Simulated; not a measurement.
# HgIrRu: from a guess to a relaxed structure, part 3 of 3

The task: take a trial cell of HgIrRu to zero force and stress.

DFT PBE, scalar-relativistic, plane waves, PAW. The steps go on from the part before.

### Step 4. Spin check on a coarse mesh

input.yaml

```yaml
crystal:
  lattice:
    - [3.7876263792, 0.0, 0.0]
    - [0.0, 3.7876263792, 0.0]
    - [0.0, 0.0, 4.647643704]
  atoms:
    - { symbol: Hg, position: [0.5, 0.5, 0.0] }
    - { symbol: Ru, position: [0.0, 0.0, 0.0], spin: 1.0 }
    - { symbol: Ir, position: [0.0, 0.0, 0.5], spin: 1.0 }
basis:
  ecutwfc: 420
kpoints:
  mp_grid: { grid: [4, 4, 4] }
hamiltonian:
  xc: pbe
scf:
  occupations: { method: gaussian, width: 0.1 }
  lower_state_search: "off"
output:
  forces: true
  stress: true
  eigenvalues: true
  populations: true
magnetization:
  spin_polarized: true
```

Launch:

```sh
$ dft run input.yaml --threads 1 --pin off --max-ram 2560MiB --backend cpu --events-out ev --progress --plain --runs-dir out
```

Output, cut to the lines that bear on the results:

```text
[...]
SCF converged after 16 iterations
Magnetization: 0.0000 μB (26.5000 up, 26.5000 down)
Absolute magnetization: 0.0000 μB (∫|ρ↑−ρ↓|, with the PAW one-centre terms)
Spin contamination: 0.0000 ħ² per cell (⟨S²⟩ above its minimum at these occupations)
Per-site moments (μB) at R_I (Å): [(5.7927059636471524e-8, 1.104780722650015), (3.3514281972536647e-6, 0.9585765139500001), (1.5034724639175237e-6, 0.9585765139500001)]
[...]
--- Stress (GPa, compression-positive) ---
       -0.743580      -0.000000       0.000000
       -0.000000      -0.743580       0.000000
        0.000000       0.000000       0.249377
  P = ⅓ Tr σ = -0.4126 GPa (-4.126 kbar)
--- Band table (eV; the first three rows and the last of 36) ---
[...]
--- Löwdin populations: 3 sites ---
  site symbol       q [e]    m [muB]
     0     Hg     19.1765    -0.0000
     1     Ru     16.4125     0.0000
     2     Ir     16.9749     0.0000
  spilling = 0.008228 (of n_electrons = 53.000000)
```

Run time: 7.7 s. Hardware: 1 thread of Arm Neoverse V1, shared host; peak memory 0.37 GiB.

Per atom:

```
atom  Löwdin electrons
 Hg1             19.18
 Ru2             16.41
 Ir3             16.98
```

The Löwdin counts miss 0.44 of the 53 electrons, which the atomic orbitals do not span, so they are no charges.

The same cell is solved with trial moments on Ir and Ru. The largest site moment that stays is 0.00 μB and the cell's total 0.00 μB. The workflow keeps spin only above 0.25 μB on a site, so the next run goes without spin.

### Step 5. Final relaxation

The end of the coarse run is made exact in the group found at a tolerance of 0.06 Å and reduced to its primitive cell.

input.yaml

```yaml
crystal:
  lattice:
    - [3.7876263792, 0.0, 0.0]
    - [0.0, 3.7876263792, 0.0]
    - [0.0, 0.0, 4.647643704]
  atoms:
    - { symbol: Hg, position: [0.5, 0.5, 0.0] }
    - { symbol: Ru, position: [0.0, 0.0, 0.0] }
    - { symbol: Ir, position: [0.0, 0.0, 0.5] }
basis:
  ecutwfc: 420
kpoints:
  mp_grid: { grid: [12, 12, 10] }
hamiltonian:
  xc: pbe
scf:
  occupations: { method: gaussian, width: 0.1 }
output:
  forces: true
  stress: true
  eigenvalues: true
  write_density: true
  write_potential: true
  elf: true
  volumetric_format: npy
relax:
  adjacent_minimum: "off"
  f_tol: 0.01
  max_steps: 80
  cell: { stress_tol: 0.05 }
```

Launch:

```sh
$ dft run input.yaml --threads 1 --pin off --max-ram 2560MiB --backend cpu --events-out ev --progress --plain --runs-dir out
```

Output:

```text
Warning: RAYON_NUM_THREADS=1 ignored (pool sized by the plan → 1); use --threads N
Engine: dft, aarch64-unknown-linux-gnu
Pseudopotentials: kind: paw
Pseudopotential: Hg, paw, valence charge 20, recommended cutoff 420 eV (normal), Hg.paw
Pseudopotential: Ru, paw, valence charge 16, recommended cutoff 420 eV (normal), Ru.paw
Pseudopotential: Ir, paw, valence charge 17, recommended cutoff 420 eV (normal), Ir.paw
Functional definition: PBE
  parameter kappa = 0.804
  parameter beta = 0.06672455060314922
  exchange = pbe_x(kappa = kappa, mu = beta*pi^2/3)
  correlation = pbe_c(beta = beta)
Crystal: 3 atoms, lattice volume = 66.676 Å³
Basis set: ecut = 420 eV, 1303 PW (Γ), exchange–correlation on 54×54×64 points (8 copies of the dense FFT grid, shifted against one another)
Bands: 32, of which v1, the nominal top of the filled ones, is band 27 counted from 1 (26 counted from 0)
Symmetry: 16 space group operations
Space group: P4/mmm (ITA 123), of the structure as read, at distance tolerance 4.1e-5 Å
k-points: 168 of 1440
Non-local potential: Hg, projectors of the file, l = 0: 3, l = 1: 2, l = 2: 2, l = 3: 1
Non-local potential: Ru, projectors of the file, l = 0: 3, l = 1: 2, l = 2: 2, l = 3: 1
Non-local potential: Ir, projectors of the file, l = 0: 3, l = 1: 2, l = 2: 2, l = 3: 1
PAW form: soft (Blöchl's): semilocal exchange-correlation on the pseudo side does not see the compensation charge
PAW one-centre angular grid: Hg, 590 points (default); XC on 64 Gauss nodes
PAW one-centre angular grid: Ru, 590 points (default); XC on 64 Gauss nodes
PAW one-centre angular grid: Ir, 590 points (default); XC on 64 Gauss nodes
Initial density: superposition of atomic densities (neutral atoms: chi_scale 0, normalization atom), corrected by the library's trained network
Initial wavefunctions: pseudopotential atomic-orbital guess
Functional: x = pbe(κ = 0.804, μ = 0.2195149727645171), c = pbe(β = 0.06672455060314922)
SCF iter   1: F=—  HF=-31622.792622 eV  |F-HF|=—  |Δ(HF+E_count)|=         —  Δρ=1.43e-2  dr2=4.65e-2  ethr=1.77e-3  ⟨swp⟩=5.7  Hψ=19482  notcnv=0
preconditioner: auto → LDOS  [metal: Δε(μ)=0.014 eV  Ē_g=6.891 eV  σ=0.100 eV  W_gap=0.08  n_scr=18 (ndim 8)  ℏωp=24.5 eV  f_vac=0.023  D(μ)=3.49/eV (n_scr^D=28)  β→1.0]
SCF iter   2: F=—  HF=-31622.786188 eV  |F-HF|=—  |Δ(HF+E_count)|=   6.43e-3  Δρ=4.60e-3  dr2=7.02e-3  ethr=8.78e-5  ⟨swp⟩=2.4  Hψ=10825  notcnv=0  defer=4
SCF iter   3: F=—  HF=-31622.783985 eV  |F-HF|=—  |Δ(HF+E_count)|=   2.20e-3  Δρ=1.60e-3  dr2=1.76e-3  ethr=1.32e-5  ⟨swp⟩=2.0  Hψ=9435  notcnv=0  defer=4
SCF iter   4: F=—  HF=-31622.783699 eV  |F-HF|=—  |Δ(HF+E_count)|=   2.85e-4  Δρ=5.14e-4  dr2=1.34e-4  ethr=3.32e-6  ⟨swp⟩=1.1  Hψ=5263  notcnv=0  defer=4
SCF iter   5: F=—  HF=-31622.783668 eV  |F-HF|=—  |Δ(HF+E_count)|=   3.08e-5  Δρ=1.11e-4  dr2=1.05e-5  ethr=2.53e-7  ⟨swp⟩=2.4  Hψ=8329  notcnv=0  defer=4
SCF iter   6: F=—  HF=-31622.783670 eV  |F-HF|=—  |Δ(HF+E_count)|=   1.79e-6  Δρ=1.69e-5  dr2=2.84e-7  ethr=1.98e-8  ⟨swp⟩=2.1  Hψ=7611  notcnv=0  defer=4
SCF iter   7: F=-31622.783670 eV  HF=-31622.783670 eV  |F-HF|=2.17e-9  |Δ(HF+E_count)|=   5.30e-9  Δρ=3.98e-6  dr2=7.17e-9  ethr=1.89e-10  ⟨swp⟩=10.1  Hψ=33108  notcnv=0
SCF 1 converged in 7 iterations: F = -31622.783670 eV  dr2 = 7.17e-9
relax step   1: F+E_penalty+E_count = -31622.78367012 eV  Δ(F+E_penalty+E_count) = +0.000e0 eV  max|allowed force component| = 1.115e-28 eV/Å  Δτ_max = 0.0000 Å  P = +0.441 GPa  Ω = 66.676 Å³  (7 SCF iters, dr2 threshold 1.00e-7 eV, accepted)
Crystal: 3 atoms, lattice volume = 66.456 Å³
Basis set: ecut = 420 eV, 1279 PW (Γ), exchange–correlation on 54×54×64 points (8 copies of the dense FFT grid, shifted against one another)
Initial density: handed on by an earlier stage of this run
Initial wavefunctions: those handed on with the density
iter 1 solved again at ethr=9.95e-6 eV; its pass at ethr=3.10e-3 eV (dr2=5.27e-3 eV) is discarded
SCF iter   1: F=—  HF=-31622.788867 eV  |F-HF|=—  |Δ(HF+E_count)|=         —  Δρ=2.10e-3  dr2=5.06e-3  ethr=9.95e-6  ⟨swp⟩=2.0  Hψ=23789  notcnv=0
preconditioner: auto → LDOS  [metal: Δε(μ)=0.007 eV  Ē_g=6.893 eV  σ=0.100 eV  W_gap=0.04  n_scr=18 (ndim 8)  ℏωp=24.5 eV  f_vac=0.023  D(μ)=3.74/eV (n_scr^D=36)  β→1.0]
SCF iter   2: F=—  HF=-31622.788461 eV  |F-HF|=—  |Δ(HF+E_count)|=   4.06e-4  Δρ=6.69e-4  dr2=2.58e-4  ethr=9.56e-6  ⟨swp⟩=2.0  Hψ=5916  notcnv=0
SCF iter   3: F=—  HF=-31622.788438 eV  |F-HF|=—  |Δ(HF+E_count)|=   2.25e-5  Δρ=4.47e-4  dr2=1.12e-4  ethr=4.87e-7  ⟨swp⟩=2.0  Hψ=9668  notcnv=0
SCF iter   4: F=—  HF=-31622.788405 eV  |F-HF|=—  |Δ(HF+E_count)|=   3.35e-5  Δρ=4.36e-5  dr2=1.34e-6  ethr=2.11e-7  ⟨swp⟩=2.6  Hψ=8362  notcnv=0
SCF iter   5: F=-31622.788405 eV  HF=-31622.788405 eV  |F-HF|=3.07e-8  |Δ(HF+E_count)|=   1.40e-8  Δρ=1.18e-5  dr2=3.83e-8  ethr=5.66e-10  ⟨swp⟩=9.3  Hψ=37186  notcnv=0
SCF 2 converged in 5 iterations: F = -31622.788405 eV  dr2 = 3.83e-8
relax step   2: F+E_penalty+E_count = -31622.78840500 eV  Δ(F+E_penalty+E_count) = -4.735e-3 eV  max|allowed force component| = 1.856e-28 eV/Å  Δτ_max = 0.0000 Å  P = +0.114 GPa  Ω = 66.456 Å³  energy of the carried Pulay correction = -4.117e-5 eV  (5 SCF iters, dr2 threshold 3.00e-7 eV, accepted)
Crystal: 3 atoms, lattice volume = 66.626 Å³
iter 1 solved again at ethr=1.43e-7 eV; its pass at ethr=3.10e-3 eV (dr2=7.58e-5 eV) is discarded
SCF iter   1: F=—  HF=-31622.788495 eV  |F-HF|=—  |Δ(HF+E_count)|=         —  Δρ=2.62e-4  dr2=5.83e-5  ethr=1.43e-7  ⟨swp⟩=2.3  Hψ=23188  notcnv=0
preconditioner: auto → LDOS  [metal: Δε(μ)=0.012 eV  Ē_g=6.882 eV  σ=0.100 eV  W_gap=0.07  n_scr=18 (ndim 8)  ℏωp=24.5 eV  f_vac=0.023  D(μ)=3.75/eV (n_scr^D=36)  β→1.0]
SCF iter   2: F=—  HF=-31622.788488 eV  |F-HF|=—  |Δ(HF+E_count)|=   6.76e-6  Δρ=1.17e-4  dr2=7.70e-6  ethr=1.10e-7  ⟨swp⟩=2.0  Hψ=7803  notcnv=0
SCF iter   3: F=—  HF=-31622.788487 eV  |F-HF|=—  |Δ(HF+E_count)|=   1.47e-6  Δρ=4.63e-5  dr2=1.55e-6  ethr=1.45e-8  ⟨swp⟩=2.0  Hψ=9354  notcnv=0
SCF iter   4: F=—  HF=-31622.788486 eV  |F-HF|=—  |Δ(HF+E_count)|=   3.74e-7  Δρ=1.65e-5  dr2=2.06e-7  ethr=2.92e-9  ⟨swp⟩=2.0  Hψ=6264  notcnv=0
SCF iter   5: F=-31622.788486 eV  HF=-31622.788486 eV  |F-HF|=4.27e-9  |Δ(HF+E_count)|=   4.02e-8  Δρ=2.67e-6  dr2=5.24e-9  ethr=2.82e-10  ⟨swp⟩=7.7  Hψ=31126  notcnv=0
SCF 3 converged in 5 iterations: F = -31622.788486 eV  dr2 = 5.24e-9
relax step   3: F+E_penalty+E_count = -31622.78848644 eV  Δ(F+E_penalty+E_count) = -8.144e-5 eV  max|allowed force component| = 6.656e-30 eV/Å  Δτ_max = 0.0000 Å  P = -0.079 GPa  Ω = 66.626 Å³  energy of the carried Pulay correction = -8.464e-5 eV  (5 SCF iters, dr2 threshold 1.50e-7 eV, accepted)
Crystal: 3 atoms, lattice volume = 66.577 Å³
iter 1 solved again at ethr=1.64e-9 eV; its pass at ethr=3.10e-3 eV (dr2=8.70e-7 eV) is discarded
SCF iter   1: F=—  HF=-31622.788517 eV  |F-HF|=—  |Δ(HF+E_count)|=         —  Δρ=3.52e-5  dr2=9.96e-7  ethr=1.64e-9  ⟨swp⟩=3.1  Hψ=27008  notcnv=0
preconditioner: auto → LDOS  [metal: Δε(μ)=0.012 eV  Ē_g=6.885 eV  σ=0.100 eV  W_gap=0.07  n_scr=18 (ndim 8)  ℏωp=24.5 eV  f_vac=0.023  D(μ)=3.74/eV (n_scr^D=36)  β→1.0]
SCF iter   2: F=—  HF=-31622.788515 eV  |F-HF|=—  |Δ(HF+E_count)|=   2.08e-6  Δρ=1.89e-5  dr2=1.93e-7  ethr=1.64e-9  ⟨swp⟩=2.0  Hψ=9026  notcnv=0
SCF iter   3: F=—  HF=-31622.788515 eV  |F-HF|=—  |Δ(HF+E_count)|=   5.27e-8  Δρ=6.66e-6  dr2=2.69e-8  ethr=3.65e-10  ⟨swp⟩=2.0  Hψ=9684  notcnv=0
SCF iter   4: F=-31622.788515 eV  HF=-31622.788515 eV  |F-HF|=9.97e-10  |Δ(HF+E_count)|=   7.69e-9  Δρ=1.40e-6  dr2=1.24e-9  ethr=4.54e-11  ⟨swp⟩=7.0  Hψ=29611  notcnv=0
SCF 4 converged in 4 iterations: F = -31622.788515 eV  dr2 = 1.24e-9
relax step   4: F+E_penalty+E_count = -31622.78851530 eV  Δ(F+E_penalty+E_count) = -2.886e-5 eV  max|allowed force component| = 8.178e-29 eV/Å  Δτ_max = 0.0000 Å  P = -0.001 GPa  Ω = 66.577 Å³  energy of the carried Pulay correction = -6.783e-5 eV  (4 SCF iters, dr2 threshold 2.40e-8 eV, accepted)
Initial wavefunctions: pseudopotential atomic-orbital guess (no wavefunctions were taken with the density)
iter 1 solved again at ethr=2.30e-7 eV; its pass at ethr=3.10e-3 eV (dr2=1.22e-4 eV) is discarded
SCF iter   1: F=—  HF=-31622.788472 eV  |F-HF|=—  |Δ(HF+E_count)|=         —  Δρ=1.41e-4  dr2=3.26e-7  ethr=2.30e-7  ⟨swp⟩=3.0  Hψ=33626  notcnv=0
SCF iter   2: F=—  HF=-31622.788581 eV  |F-HF|=—  |Δ(HF+E_count)|=   1.09e-4  Δρ=6.42e-6  dr2=8.36e-9  ethr=6.16e-10  ⟨swp⟩=2.1  Hψ=9289  notcnv=0
SCF iter   3: F=—  HF=-31622.788581 eV  |F-HF|=—  |Δ(HF+E_count)|=   1.23e-9  Δρ=3.08e-6  dr2=2.66e-9  ethr=1.58e-11  ⟨swp⟩=2.0  Hψ=9667  notcnv=0
SCF iter   4: F=—  HF=-31622.788581 eV  |F-HF|=—  |Δ(HF+E_count)|=  7.57e-10  Δρ=8.14e-7  dr2=1.71e-10  ethr=5.01e-12  ⟨swp⟩=2.2  Hψ=9179  notcnv=0
SCF iter   5: F=-31622.788581 eV  HF=-31622.788581 eV  |F-HF|=7.28e-12  |Δ(HF+E_count)|=  6.18e-11  Δρ=1.40e-7  dr2=6.17e-12  ethr=1.00e-12  ⟨swp⟩=5.9  Hψ=24386  notcnv=0
SCF 5 converged in 5 iterations: F = -31622.788581 eV  dr2 = 6.17e-12
relax step   5: F+E_penalty+E_count = -31622.78858086 eV  Δ(F+E_penalty+E_count) = -6.555e-5 eV  max|allowed force component| = 1.972e-29 eV/Å  Δτ_max = 0.0000 Å  P = -0.001 GPa  Ω = 66.577 Å³  stress off target by 3.72e-3 GPa  SCF on the basis re-selected at this cell (its energy is not comparable with the rows above)  (5 SCF iters)
basis re-selected at this cell: Δ(F+E_penalty+E_count) = -6.555e-5 eV, ΔP = -0.000 GPa vs the last step (what re-selecting the basis moved, of the pressure what is left beyond the Pulay correction that the steps carried, after the strain that the cell walked since its last selection, with what the two solves' SCF thresholds leave and, on support functions, any second-order correction that the steps lacked; it is no measure of the basis error at this ecutwfc). This SCF's stress stands 3.72e-3 GPa from its target on what of the cell is left free (relax.cell.stress_tol is 5.00e-2 GPa) and its largest allowed force component is 1.97e-29 eV/Å (relax.f_tol is 1.00e-2 eV/Å): within both
SCF converged after 5 iterations
Free energy (F): -31622.788581 eV
Harris-Foulkes:  -31622.788581 eV  (|F-HF|=7.28e-12)
Internal energy: -31622.769879 eV  (E = F + TS)
E sigma→0 (E₀):  -31622.779230 eV
Entropy (-TS):   -0.018702 eV (-6.234 meV/atom)
Fermi energy:    13.845874 eV
--- Per-component energies (eV) ---
  E_band       = -853.298942
  E_kinetic    = 1740.515304
  E_local      = -6551.726023  (includes V_loc(G=0)·N_el)
  E_nonlocal   = 493.522837
  E_hartree    = 2578.964678
  E_xc         = -674.732167
  E_vxc        = -795.772486  (∫ρ·V_xc dr)
  E_paw        = -22630.375413  (= ΣΔE_a)
  E_vpaw       = -897.768605  (= ΣTr[D̂ρ^β])
  E_aug_tail   = 0.000770  (compensation charges beyond the density's cutoff)
  E_ewald      = -6578.939865
  E_smearing   = -0.018702  (= −TS)
  E_closure    = 0.000000  (closes the sum)
  Σ components = -31622.788581   (vs F -31622.788581, Δ=0.00e0)
--- Forces (eV/Å), atoms counted from 1 ---
  atom   1  Hg     0.00000000    -0.00000000     0.00000000
  atom   2  Ru    -0.00000000     0.00000000     0.00000000
  atom   3  Ir     0.00000000    -0.00000000     0.00000000
  max |Σ_I F_I| component: 2.05e-29 eV/Å
--- Stress (GPa, compression-positive) ---
        0.000365       0.000000       0.000000
        0.000000       0.000365       0.000000
        0.000000       0.000000      -0.003721
  P = ⅓ Tr σ = -0.0010 GPa (-0.010 kbar)
--- Band table (eV; the first three rows and the last of 168) ---
  k-point 0: bands = ["-100.5553", "-77.5989", "-58.4795", "-49.0515", "-49.0515", "-48.8958", "-35.2442", "-34.1851", "-34.1851", "-28.7966", "-28.3257", "-28.3257", "6.2342", "6.5164", "6.5663", "7.2809", "7.4995", "7.4995", "8.5414", "10.4663", "10.4663", "12.0981", "13.0846", "13.3231", "13.6267", "14.6948", "15.2377", "15.5466", "15.5466", "18.5053", "18.5053", "20.3324"]
  k-point 1: bands = ["-100.5553", "-77.5989", "-58.4798", "-49.0515", "-49.0515", "-48.8958", "-35.2346", "-34.1850", "-34.1850", "-28.8128", "-28.3260", "-28.3260", "6.2690", "6.5176", "6.5694", "7.3721", "7.5080", "7.5080", "8.6533", "10.5359", "10.5359", "12.1101", "12.7478", "13.3277", "13.5943", "14.6820", "15.2643", "15.2643", "15.3032", "18.7446", "18.7446", "20.3638"]
  k-point 2: bands = ["-100.5553", "-77.5988", "-58.4805", "-49.0515", "-49.0515", "-48.8958", "-35.2094", "-34.1847", "-34.1847", "-28.8553", "-28.3267", "-28.3267", "6.3448", "6.5207", "6.5774", "7.5296", "7.5296", "7.6361", "9.0098", "10.7462", "10.7462", "12.0338", "12.1441", "13.3401", "13.5074", "14.6085", "14.6085", "14.6483", "15.1065", "19.2806", "19.2806", "20.6087"]
  k-point 167: bands = ["-100.5552", "-77.5985", "-58.4815", "-49.0535", "-49.0535", "-48.8956", "-35.1408", "-34.1904", "-34.1904", "-28.9660", "-28.3394", "-28.3394", "6.5786", "7.2357", "7.2357", "7.3881", "7.8286", "9.7831", "11.1540", "11.1540", "11.7601", "12.0794", "12.1924", "12.3037", "12.3037", "13.5265", "13.7211", "15.2134", "16.3516", "16.3516", "17.5901", "18.2925"]
--- Relaxed structure (4 steps of the walk, 4 accepted, 1 SCFs on fresh bases) ---
  F+E_penalty+E_count = -31622.78858086 eV   max|allowed force component| = 1.972e-29 eV/Å   (the final SCF, on the basis selected at the relaxed cell)
  cell:  # Å, volume = 66.5767 Å³
    - [3.7718469019260867, 2.431390530887144e-34, 1.0344060265730987e-33]
    - [3.330864484510134e-34, 3.7718469019260867, -1.4054280525359217e-33]
    - [7.174238311810787e-34, -1.7245441302405317e-33, 4.679660365728071]
  atoms:
    - { symbol: Hg, position: [0.5000000000000001, 0.5000000000000001, -3.8263824283334346e-35] }
    - { symbol: Ru, position: [4.237328235795221e-36, 1.0593320589488047e-34, 1.9683283513484487e-35] }
    - { symbol: Ir, position: [-2.1186641178976125e-36, 1.059332058948805e-34, 0.5000000000000001] }
```

Run time: 86 s. Hardware: 1 thread of Arm Neoverse V1, shared host; peak memory 0.56 GiB.

Step by step:

```
step  E - E(step 1) (eV/cell)  largest force component (eV/Å)  pressure (GPa)  volume (Å³)
   1                   0.0000                          0.0000            0.44        66.68
   2                  -0.0047                          0.0000            0.11        66.46
   3                  -0.0048                          0.0000           -0.08        66.63
   4                  -0.0048                          0.0000            0.00        66.58
   5                  -0.0049                          0.0000            0.00        66.58
```

Step 1 is the start. Step 5 repeats the geometry before it on a plane-wave basis chosen anew for that cell, so its energy need not be comparable with the rows above.

|  | before | after | change |
| --- | --- | --- | --- |
| a (Å) | 3.788 | 3.772 | -0.4 % |
| b (Å) | 3.788 | 3.772 | -0.4 % |
| c (Å) | 4.648 | 4.680 | +0.7 % |
| volume (Å³/atom) | 22.23 | 22.19 | -0.1 % |
| shortest distance (Å) | 2.324 | 2.340 | +0.7 % |
| space group (0.01 Å) | P4/mmm | P4/mmm | same |

The run keeps the 16 symmetry operations of the start, so it could not have lowered the symmetry.

Density in a lattice plane of the grid's cell (edges 3.77 and 4.68 Å, at 0.000 of the third edge), which holds Ru and Ir.

Ten even steps from ' ' (0.07 e/Å³) to '@' (10.13 e/Å³):
```
@@%%##==::                      ::==##%%
****==::..                      ..::==**
--::::..                          ..::::
....                                  ..
                                        
....                                  ..
--::::..                          ..::::
****==::..                      ..::==**
%%%%**==::                      ::==**%%
%%%%##++::..                  ..::++##%%
%%%%**==::                      ::==**%%
****==::..                      ..::==**
--::::..                          ..::::
....                                  ..
                                        
....                                  ..
--::::..                          ..::::
****==::..                      ..::==**
@@%%##==::                      ::==##%%
@@@@%%++::                      ::++%%@@
```
Columns run along the first of these edges and rows up along the second, over one cell in 20 and 20 even steps from the bottom left corner. Atoms in the plane (fractional): Ru at (0.00, 0.00), Ir at (1.00, 0.50).

ELF in the same plane.

Values, 12 rows by 10 columns:
```
0.61 0.66 0.46 0.22 0.19 0.19 0.19 0.22 0.46 0.66
0.50 0.40 0.25 0.20 0.16 0.14 0.16 0.20 0.25 0.40
0.29 0.32 0.33 0.25 0.15 0.10 0.15 0.25 0.33 0.32
0.53 0.42 0.27 0.24 0.17 0.12 0.17 0.24 0.27 0.42
0.66 0.65 0.44 0.26 0.22 0.17 0.22 0.26 0.44 0.65
0.29 0.62 0.57 0.31 0.25 0.19 0.25 0.31 0.57 0.62
0.66 0.65 0.44 0.26 0.22 0.17 0.22 0.26 0.44 0.65
0.53 0.42 0.27 0.24 0.17 0.12 0.17 0.24 0.27 0.42
0.29 0.32 0.33 0.25 0.15 0.10 0.15 0.25 0.33 0.32
0.50 0.40 0.25 0.20 0.16 0.14 0.16 0.20 0.25 0.40
0.61 0.66 0.46 0.22 0.19 0.19 0.19 0.22 0.46 0.66
0.14 0.61 0.60 0.27 0.21 0.21 0.21 0.27 0.60 0.61
```
Columns run along the first of these edges and rows up along the second, over one cell in 10 and 12 even steps from the bottom left corner. Atoms in the plane (fractional): Ru at (0.00, 0.00), Ir at (1.00, 0.50).

Both are smooth fields of the valence electrons: close to the nuclei they are not physical.

### Step 6. What came out

This closing draws on all 3 parts. Changes of volume or cell count from the first structure of part 1.

```
                              quantity                                                                      value
symmetry at the end (tolerance 0.05 Å)                                               space group P4/mmm (No. 123)
                     conventional cell  a = 3.772 Å, b = 3.772 Å, c = 4.680 Å, α = 90.00°, β = 90.00°, γ = 90.00°
                                volume                                                              22.19 Å³/atom
              energy over the elements                                                              +1.56 eV/atom
                       gap on the mesh                                                               none (metal)
```

The space group P4/mmm (No. 123) is kept, and the volume per atom grows by 25.9 % from the first guess. The formation energy is positive, so the separate elements lie lower. No finished test with a distortion of lower symmetry is shown, so the end may be a saddle point. The runs treat Hg, Ir without spin-orbit coupling. Other magnetic orders were not searched.
